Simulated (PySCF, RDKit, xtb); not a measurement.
# Solving GeSiH3F, step by step, part 2 of 4

Given the formula GeSiH3F and nothing else, which arrangement of the atoms is the most stable in the gas at 298.15 K, and what are its properties?

xtb, the unnamed code and PySCF; isolated molecules. Earlier steps stand in the parts before.

**5. Refinement at PBE0-D4/def2-SVP**

4 candidates are relaxed at PBE0-D4/def2-SVP (chosen among the lowest in one piece). The first, c478a:

job.py

```python
from pyscf import gto, dft
from pyscf.geomopt.geometric_solver import kernel as optimise

system = gto.Mole()
system.atom = '''
F     -1.035364    -2.137189    -2.090950
Ge     0.735277    -1.752284    -2.362881
Si     0.631554     0.370816    -1.125573
H     -0.312717     1.352862    -1.681526
H      0.272606     0.226285     0.294245
H      1.935742     1.059866    -1.118576
'''
system.verbose = 3
system.basis = 'def2-svp'
system.max_memory = 3720
system.build()

myscf = dft.RKS(system)
myscf.xc = 'pbe0'
myscf = myscf.density_fit(auxbasis='def2-universal-jkfit')
myscf.max_cycle = 100
myscf.conv_tol = 1e-09
myscf.disp = 'd4'
myscf.grids.level = 3
converged, mol_eq = optimise(myscf, maxsteps=120, convergence_set='GAU')
print('converged:', converged)
print(mol_eq.tostring())

myscf.reset(mol_eq)
system = mol_eq
myscf.kernel()
if not myscf.converged:
    myscf = myscf.newton().run(myscf.mo_coeff, myscf.mo_occ)
e_tot = myscf.e_tot
print(f'total energy: {e_tot:.8f} hartree')
```

Command:

```console
$ OMP_NUM_THREADS=2 python job.py
```

Standard output:

```text
#|     Arguments passed to driver run_optimizer():      |#
convergence_set           GAU
maxiter                   120
----------------------------------------------------------
Custom engine selected.
Bonds will be generated from interatomic distances less than 1.20 times sum of covalent radii
18 internal coordinates being used (instead of 18 Cartesians)
Internal coordinate system (atoms numbered from 1):
Distance 1-2
Distance 2-3
Distance 3-4
Distance 3-5
Distance 3-6
Angle 1-2-3
Angle 2-3-4
Angle 2-3-5
Angle 2-3-6
Angle 4-3-5
Angle 4-3-6
Angle 5-3-6
Dihedral 1-2-3-4
Dihedral 1-2-3-5
Dihedral 1-2-3-6
Translation-X 1-6
Translation-Y 1-6
Translation-Z 1-6
Rotation-A 1-6
Rotation-B 1-6
Rotation-C 1-6
> ===== Optimization Info: ====
> Job type: Energy minimization
> Maximum number of optimization cycles: 120
> Initial / maximum trust radius (Angstrom): 0.100 / 0.300
> Convergence Criteria:
> Will converge when all 5 criteria are reached:
>  |Delta-E| < 1.00e-06
>  RMS-Grad  < 3.00e-04
>  Max-Grad  < 4.50e-04
>  RMS-Disp  < 1.20e-03
>  Max-Disp  < 1.80e-03
> === End Optimization Info ===

Geometry optimization cycle 1
Cartesian coordinates (Angstrom)
 Atom        New coordinates             dX        dY        dZ
   F  -1.035364  -2.137189  -2.090950    0.000000  0.000000  0.000000
  Ge   0.735277  -1.752284  -2.362881   -0.000000  0.000000  0.000000
  Si   0.631554   0.370816  -1.125573    0.000000  0.000000  0.000000
   H  -0.312717   1.352862  -1.681526    0.000000  0.000000  0.000000
   H   0.272606   0.226285   0.294245    0.000000  0.000000  0.000000
   H   1.935742   1.059866  -1.118576    0.000000  0.000000  0.000000

WARN: Mole.unit (angstrom) is changed to Bohr

converged SCF energy = -2467.22583542125
--------------- DFRKS_Scanner gradients ---------------
         x                y                z
0 F    -0.0274244792    -0.0071995223     0.0034556979
1 Ge     0.0271209229     0.0114296281    -0.0010199389
2 Si    -0.0016755654    -0.0030689673    -0.0011685427
3 H     0.0083950619    -0.0040657929     0.0065653289
4 H     0.0036179251     0.0051236382    -0.0095316155
5 H    -0.0100684536    -0.0023475378     0.0016085350
----------------------------------------------
cycle 1: E = -2467.22583542  dE = -2467.23  norm(grad) = 0.0454584
Step    0 : Gradient = 1.856e-02/2.945e-02 (rms/max) Energy = -2467.2258354212
Hessian Eigenvalues: 2.30000e-02 5.00000e-02 5.00000e-02 ... 1.81827e-01 2.37300e-01 2.50000e-01

Geometry optimization cycle 2
Cartesian coordinates (Angstrom)
 Atom        New coordinates             dX        dY        dZ
   F  -0.999547  -2.091853  -2.072763    0.035817  0.045336  0.018187
  Ge   0.713964  -1.764758  -2.364283   -0.021313 -0.012474 -0.001402
  Si   0.634955   0.384821  -1.119016    0.003401  0.014005  0.006557
   H  -0.350419   1.349788  -1.714478   -0.037702 -0.003074 -0.032952
   H   0.252134   0.188494   0.320464   -0.020472 -0.037791  0.026219
   H   1.978207   1.062028  -1.129437    0.042465  0.002162 -0.010861
converged SCF energy = -2467.22945927469
--------------- DFRKS_Scanner gradients ---------------
         x                y                z
0 F    -0.0019034549    -0.0001758335     0.0003939847
1 Ge     0.0028977537     0.0018351958     0.0002402537
2 Si    -0.0022625888    -0.0055944432    -0.0025036799
3 H     0.0000048706     0.0017893013     0.0006226060
4 H     0.0001771725     0.0014698056     0.0011780050
5 H     0.0009437811     0.0005906882     0.0000462406
----------------------------------------------
cycle 2: E = -2467.22945927  dE = -0.00362385  norm(grad) = 0.00816871
Step    1 : Displace = 4.375e-02/5.914e-02 (rms/max) Trust = 1.000e-01 (=) Grad = 3.335e-03/6.533e-03 (rms/max) E (change) = -2467.2294592747 (-3.624e-03) Quality = 1.098
Hessian Eigenvalues: 2.29991e-02 4.99904e-02 5.00000e-02 ... 1.94533e-01 2.37619e-01 2.53386e-01

Geometry optimization cycle 3
Cartesian coordinates (Angstrom)
 Atom        New coordinates             dX        dY        dZ
   F  -0.998647  -2.083806  -2.066646    0.000899  0.008047  0.006117
  Ge   0.708264  -1.764951  -2.363145   -0.005700 -0.000194  0.001137
  Si   0.646484   0.396627  -1.115860    0.011530  0.011807  0.003156
   H  -0.352650   1.336719  -1.723911   -0.002231 -0.013069 -0.009433
   H   0.250456   0.173002   0.314343   -0.001678 -0.015492 -0.006121
   H   1.985309   1.077133  -1.122510    0.007102  0.015105  0.006927
converged SCF energy = -2467.22965842588
--------------- DFRKS_Scanner gradients ---------------
         x                y                z
0 F     0.0013367554     0.0001349024    -0.0003239938
1 Ge    -0.0009510035     0.0002087313     0.0003958393
2 Si    -0.0011408060    -0.0018694989    -0.0007290641
3 H    -0.0000911970     0.0007668162     0.0002799517
4 H    -0.0000048450     0.0006170627     0.0005445019
5 H     0.0007026536     0.0000799840    -0.0001664015
----------------------------------------------
cycle 3: E = -2467.22965843  dE = -0.000199151  norm(grad) = 0.00319727
Step    2 : Displace = 1.450e-02/1.780e-02 (rms/max) Trust = 1.414e-01 (+) Grad = 1.305e-03/2.308e-03 (rms/max) E (change) = -2467.2296584259 (-1.992e-04) Quality = 1.318
Hessian Eigenvalues: 2.29792e-02 4.89135e-02 5.00000e-02 ... 1.89550e-01 2.52205e-01 2.81338e-01

Geometry optimization cycle 4
Cartesian coordinates (Angstrom)
 Atom        New coordinates             dX        dY        dZ
   F  -0.999578  -2.072169  -2.057786   -0.000930  0.011637  0.008860
  Ge   0.709524  -1.763498  -2.363313    0.001260  0.001453 -0.000168
  Si   0.658514   0.403994  -1.115395    0.012029  0.007366  0.000465
   H  -0.352581   1.321881  -1.734094    0.000069 -0.014837 -0.010183
   H   0.250452   0.156494   0.306014   -0.000004 -0.016508 -0.008328
   H   1.988771   1.095216  -1.112764    0.003462  0.018082  0.009746
converged SCF energy = -2467.22972397197
--------------- DFRKS_Scanner gradients ---------------
         x                y                z
0 F     0.0004354959    -0.0002645666    -0.0002869221
1 Ge    -0.0006035099    -0.0000928744     0.0001341498
2 Si    -0.0000573223     0.0005676819     0.0003328544
3 H    -0.0000530290     0.0000121229     0.0000721281
4 H    -0.0000629917     0.0000487631     0.0000075012
5 H     0.0001865910    -0.0002971873    -0.0002255041
----------------------------------------------
cycle 4: E = -2467.22972397  dE = -6.55461e-05  norm(grad) = 0.00116521
Step    3 : Displace = 1.551e-02/1.923e-02 (rms/max) Trust = 2.000e-01 (+) Grad = 4.757e-04/6.606e-04 (rms/max) E (change) = -2467.2297239720 (-6.555e-05) Quality = 1.203
Hessian Eigenvalues: 2.29111e-02 4.13178e-02 5.00000e-02 ... 1.89100e-01 2.63131e-01 2.79820e-01

Geometry optimization cycle 5
Cartesian coordinates (Angstrom)
 Atom        New coordinates             dX        dY        dZ
   F  -0.995829  -2.060159  -2.050894    0.003748  0.012009  0.006893
  Ge   0.714727  -1.762767  -2.365150    0.005203  0.000732 -0.001837
  Si   0.664879   0.404035  -1.117406    0.006366  0.000041 -0.002010
   H  -0.351670   1.312237  -1.740494    0.000911 -0.009645 -0.006400
   H   0.250923   0.146151   0.300028    0.000471 -0.010342 -0.005986
   H   1.988277   1.106386  -1.105931   -0.000494  0.011170  0.006832
converged SCF energy = -2467.22974303253
--------------- DFRKS_Scanner gradients ---------------
         x                y                z
0 F     0.0001104771    -0.0002111164    -0.0001546168
1 Ge    -0.0003399929    -0.0000855880     0.0000673621
2 Si     0.0001167846     0.0008958298     0.0004642755
3 H     0.0000125901    -0.0001649903     0.0000200404
4 H    -0.0000264987    -0.0000757926    -0.0001411488
5 H    -0.0000253349    -0.0003448519    -0.0001899446
----------------------------------------------
cycle 5: E = -2467.22974303  dE = -1.90606e-05  norm(grad) = 0.00120401
Step    4 : Displace = 1.038e-02/1.573e-02 (rms/max) Trust = 2.828e-01 (+) Grad = 4.915e-04/1.016e-03 (rms/max) E (change) = -2467.2297430325 (-1.906e-05) Quality = 1.425
Hessian Eigenvalues: 2.22465e-02 2.69090e-02 5.00000e-02 ... 1.94135e-01 2.21489e-01 2.75120e-01

Geometry optimization cycle 6
Cartesian coordinates (Angstrom)
 Atom        New coordinates             dX        dY        dZ
   F  -0.986256  -2.045338  -2.044344    0.009573  0.014821  0.006550
  Ge   0.725904  -1.762637  -2.369973    0.011177  0.000130 -0.004823
  Si   0.672916   0.400942  -1.121829    0.008037 -0.003093 -0.004424
   H  -0.349722   1.299833  -1.748709    0.001948 -0.012404 -0.008214
   H   0.251890   0.133021   0.291755    0.000967 -0.013131 -0.008272
   H   1.986334   1.121385  -1.096321   -0.001943  0.015000  0.009611
converged SCF energy = -2467.22975657625
--------------- DFRKS_Scanner gradients ---------------
         x                y                z
0 F    -0.0001915255    -0.0000179848     0.0000537484
1 Ge     0.0000225992    -0.0000089441     0.0000099364
2 Si     0.0000583355     0.0004727122     0.0002371365
3 H     0.0000439300    -0.0001354768    -0.0000135598
4 H     0.0000204135    -0.0000815115    -0.0001159627
5 H    -0.0000869046    -0.0001668179    -0.0000708815
----------------------------------------------
cycle 6: E = -2467.22975658  dE = -1.35437e-05  norm(grad) = 0.000636442
Step    5 : Displace = 1.322e-02/2.133e-02 (rms/max) Trust = 3.000e-01 (+) Grad = 2.598e-04/5.321e-04 (rms/max) E (change) = -2467.2297565762 (-1.354e-05) Quality = 1.018
Hessian Eigenvalues: 2.02325e-02 2.40482e-02 5.00000e-02 ... 1.92777e-01 2.23679e-01 2.73419e-01

Geometry optimization cycle 7
Cartesian coordinates (Angstrom)
 Atom        New coordinates             dX        dY        dZ
   F  -0.979859  -2.044558  -2.046257    0.006397  0.000780 -0.001914
  Ge   0.732322  -1.763010  -2.373210    0.006418 -0.000373 -0.003237
  Si   0.675162   0.398834  -1.123880    0.002245 -0.002108 -0.002051
   H  -0.348783   1.296636  -1.750878    0.000939 -0.003197 -0.002169
   H   0.252236   0.129639   0.289189    0.000346 -0.003382 -0.002566
   H   1.985529   1.125410  -1.093584   -0.000805  0.004025  0.002737
converged SCF energy = -2467.22975781788
--------------- DFRKS_Scanner gradients ---------------
         x                y                z
0 F    -0.0001752913     0.0000513190     0.0000906198
1 Ge     0.0000456088     0.0000072141     0.0000113499
2 Si    -0.0000100550     0.0000823531     0.0000369052
3 H     0.0000208144    -0.0000261606    -0.0000049342
4 H     0.0000219206    -0.0000195335    -0.0000213358
5 H    -0.0000336670    -0.0000299860    -0.0000091676
----------------------------------------------
cycle 7: E = -2467.22975782  dE = -1.24163e-06  norm(grad) = 0.000238022
Step    6 : Displace = 2.530e-03/4.033e-03 (rms/max) Trust = 3.000e-01 (=) Grad = 9.717e-05/2.039e-04 (rms/max) E (change) = -2467.2297578179 (-1.242e-06) Quality = 0.573
Hessian Eigenvalues: 1.08382e-02 2.31278e-02 4.56537e-02 ... 1.92315e-01 2.41553e-01 2.73238e-01

Geometry optimization cycle 8
Cartesian coordinates (Angstrom)
 Atom        New coordinates             dX        dY        dZ
   F  -0.966793  -2.048054  -2.053651    0.013066 -0.003496 -0.007394
  Ge   0.744933  -1.763200  -2.379424    0.012611 -0.000189 -0.006213
  Si   0.678521   0.395892  -1.126963    0.003359 -0.002942 -0.003083
   H  -0.347245   1.292136  -1.754100    0.001538 -0.004500 -0.003222
   H   0.252660   0.124666   0.285203    0.000424 -0.004973 -0.003986
   H   1.984797   1.130415  -1.090134   -0.000731  0.005005  0.003450
converged SCF energy = -2467.22975750082
--------------- DFRKS_Scanner gradients ---------------
         x                y                z
0 F    -0.0000840271     0.0001084930     0.0000981714
1 Ge    -0.0000201674    -0.0000017678     0.0000218706
2 Si    -0.0000521476    -0.0003510917    -0.0001916859
3 H    -0.0000172873     0.0001083515     0.0000151693
4 H     0.0000114871     0.0000645065     0.0000947320
5 H     0.0000266062     0.0001260620     0.0000611781
----------------------------------------------
cycle 8: E = -2467.2297575  dE = 3.17059e-07  norm(grad) = 0.000487815
Step    7 : Displace = 1.912e-03/2.611e-03 (rms/max) Trust = 3.000e-01 (=) Grad = 1.991e-04/4.034e-04 (rms/max) E (change) = -2467.2297575008 (+3.171e-07) Quality = -0.119
Hessian Eigenvalues: 3.92939e-03 2.29871e-02 4.10899e-02 ... 2.07564e-01 2.45589e-01 3.19536e-01

Geometry optimization cycle 9
Cartesian coordinates (Angstrom)
 Atom        New coordinates             dX        dY        dZ
   F  -0.948026  -2.055593  -2.066077    0.018767 -0.007540 -0.012426
  Ge   0.762881  -1.762506  -2.387709    0.017947  0.000694 -0.008285
  Si   0.682642   0.393083  -1.130403    0.004121 -0.002810 -0.003440
   H  -0.345339   1.286768  -1.758205    0.001906 -0.005368 -0.004106
   H   0.253141   0.118406   0.280243    0.000481 -0.006260 -0.004960
   H   1.984563   1.135501  -1.086653   -0.000234  0.005087  0.003480
converged SCF energy = -2467.22975684926
--------------- DFRKS_Scanner gradients ---------------
         x                y                z
0 F     0.0000088521     0.0001235547     0.0000792630
1 Ge    -0.0001076049    -0.0000237338     0.0000297588
2 Si    -0.0000517609    -0.0006216946    -0.0003373504
3 H    -0.0000520559     0.0001990548     0.0000352443
4 H    -0.0000063632     0.0001277110     0.0001738647
5 H     0.0000628869     0.0002221425     0.0001044049
----------------------------------------------
cycle 9: E = -2467.22975685  dE = 6.51552e-07  norm(grad) = 0.000831865
Step    8 : Displace = 9.368e-04/1.207e-03 (rms/max) Trust = 9.558e-04 (-) Grad = 3.396e-04/7.092e-04 (rms/max) E (change) = -2467.2297568493 (+6.516e-07) Quality = -0.152
Poor-quality step dominated by net translation/rotation detected; will project out net forces and torques past this point.
Hessian Eigenvalues: 1.16744e-03 2.28916e-02 3.84915e-02 ... 2.23385e-01 2.33615e-01 3.40070e-01

Geometry optimization cycle 10
Cartesian coordinates (Angstrom)
 Atom        New coordinates             dX        dY        dZ
   F  -0.947466  -2.056475  -2.066861    0.000560 -0.000881 -0.000784
  Ge   0.763379  -1.762120  -2.387737    0.000498  0.000386 -0.000028
  Si   0.682690   0.393475  -1.130216    0.000048  0.000393  0.000187
   H  -0.345322   1.286793  -1.758254    0.000017  0.000025 -0.000049
   H   0.253143   0.118355   0.280223    0.000002 -0.000051 -0.000020
   H   1.984837   1.135248  -1.086865    0.000273 -0.000254 -0.000211
converged SCF energy = -2467.22975773352
--------------- DFRKS_Scanner gradients ---------------
         x                y                z
0 F    -0.0000098937     0.0000969016     0.0000688974
1 Ge    -0.0001068462    -0.0000142211     0.0000349716
2 Si    -0.0000241478    -0.0005148636    -0.0002840897
3 H    -0.0000413195     0.0001616806     0.0000345960
4 H    -0.0000054178     0.0001098458     0.0001392106
5 H     0.0000402443     0.0001834645     0.0000890100
----------------------------------------------
cycle 10: E = -2467.22975773  dE = -8.84258e-07  norm(grad) = 0.000690776
Step    9 : Displace = 4.826e-04/7.664e-04 (rms/max) Trust = 4.684e-04 (-) Grad = 2.766e-04/5.946e-04 (rms/max) E (change) = -2467.2297577335 (-8.843e-07) Quality = 0.967
Hessian Eigenvalues: 1.39700e-03 2.27077e-02 4.21875e-02 ... 1.90859e-01 2.35062e-01 2.71365e-01

Geometry optimization cycle 11
Cartesian coordinates (Angstrom)
 Atom        New coordinates             dX        dY        dZ
   F  -0.947699  -2.057155  -2.067067   -0.000233 -0.000680 -0.000206
  Ge   0.763092  -1.761459  -2.387311   -0.000287  0.000661  0.000426
  Si   0.682431   0.394304  -1.129645   -0.000260  0.000828  0.000571
   H  -0.345691   1.286822  -1.758169   -0.000369  0.000030  0.000085
   H   0.252798   0.118227   0.280376   -0.000345 -0.000128  0.000154
   H   1.984969   1.134861  -1.087055    0.000133 -0.000387 -0.000190
converged SCF energy = -2467.22975886606
--------------- DFRKS_Scanner gradients ---------------
         x                y                z
0 F    -0.0000514371     0.0000558775     0.0000574282
1 Ge    -0.0000949942    -0.0000006528     0.0000394902
2 Si     0.0000295001    -0.0003030581    -0.0001808869
3 H    -0.0000199102     0.0000869721     0.0000313196
4 H    -0.0000032342     0.0000715804     0.0000723821
5 H    -0.0000084399     0.0001077724     0.0000605324
----------------------------------------------
cycle 11: E = -2467.22975887  dE = -1.13254e-06  norm(grad) = 0.000423969
Step   10 : Displace = 6.303e-04/8.775e-04 (rms/max) Trust = 6.624e-04 (+) Grad = 1.642e-04/3.574e-04 (rms/max) E (change) = -2467.2297588661 (-1.133e-06) Quality = 0.956
Hessian Eigenvalues: 3.08260e-03 2.36984e-02 4.09726e-02 ... 1.88314e-01 2.39092e-01 2.67854e-01

Geometry optimization cycle 12
Cartesian coordinates (Angstrom)
 Atom        New coordinates             dX        dY        dZ
   F  -0.944737  -2.058928  -2.068814    0.002962 -0.001773 -0.001747
  Ge   0.765678  -1.759890  -2.388039    0.002586  0.001569 -0.000728
  Si   0.681693   0.395296  -1.128854   -0.000737  0.000992  0.000791
   H  -0.347105   1.285947  -1.758445   -0.001414 -0.000875 -0.000276
   H   0.251159   0.116482   0.280148   -0.001639 -0.001745 -0.000229
   H   1.984181   1.135283  -1.086117   -0.000788  0.000422  0.000938
converged SCF energy = -2467.22975973893
--------------- DFRKS_Scanner gradients ---------------
         x                y                z
0 F    -0.0000623098     0.0000327324     0.0000494980
1 Ge    -0.0000884669    -0.0000273026     0.0000222721
2 Si     0.0000677170     0.0000000267    -0.0000261813
3 H    -0.0000112502    -0.0000020753     0.0000129297
4 H    -0.0000100684     0.0000091893     0.0000078690
5 H    -0.0000460690    -0.0000050633     0.0000090418
----------------------------------------------
cycle 12: E = -2467.22975974  dE = -8.72876e-07  norm(grad) = 0.000156584
Step   11 : Displace = 8.854e-04/1.247e-03 (rms/max) Trust = 9.368e-04 (+) Grad = 3.480e-05/6.000e-05 (rms/max) E (change) = -2467.2297597389 (-8.729e-07) Quality = 0.827
Hessian Eigenvalues: 3.08260e-03 2.36984e-02 4.09726e-02 ... 1.88314e-01 2.39092e-01 2.67854e-01
Converged! =D

converged: True
F          -0.94473707       -2.05892831       -2.06881389
Ge          0.76567752       -1.75988971       -2.38803915
Si          0.68169336        0.39529557       -1.12885426
H          -0.34710525        1.28594729       -1.75844483
H           0.25115876        0.11648199        0.28014760
H           1.98418104        1.13528286       -1.08611668
converged SCF energy = -2467.2297597389
total energy: -2467.22975974 hartree
```

Run time: 43 s. Hardware: 2 threads of Arm Neoverse V1, shared host; peak memory 0.79 GiB.

Energy change by step (eV): 0.0000, -0.0986, -0.1040, -0.1058, -0.1063, -0.1067, -0.1067, -0.1067, -0.1067, -0.1067, -0.1068, -0.1068.

After the run. Bond lengths: F1–Ge2 1.765 Å, Ge2–Si3 2.497 Å, Si3–H4 1.499 Å, Si3–H5 1.499 Å, Si3–H6 1.499 Å. Angles: F1–Ge2–Si3 91.3°, Ge2–Si3–H4 108.9°, Ge2–Si3–H5 108.8°, Ge2–Si3–H6 114.3°, H4–Si3–H5 107.9°, H4–Si3–H6 108.4°, H5–Si3–H6 108.3°.

[end of part 2 of 4]
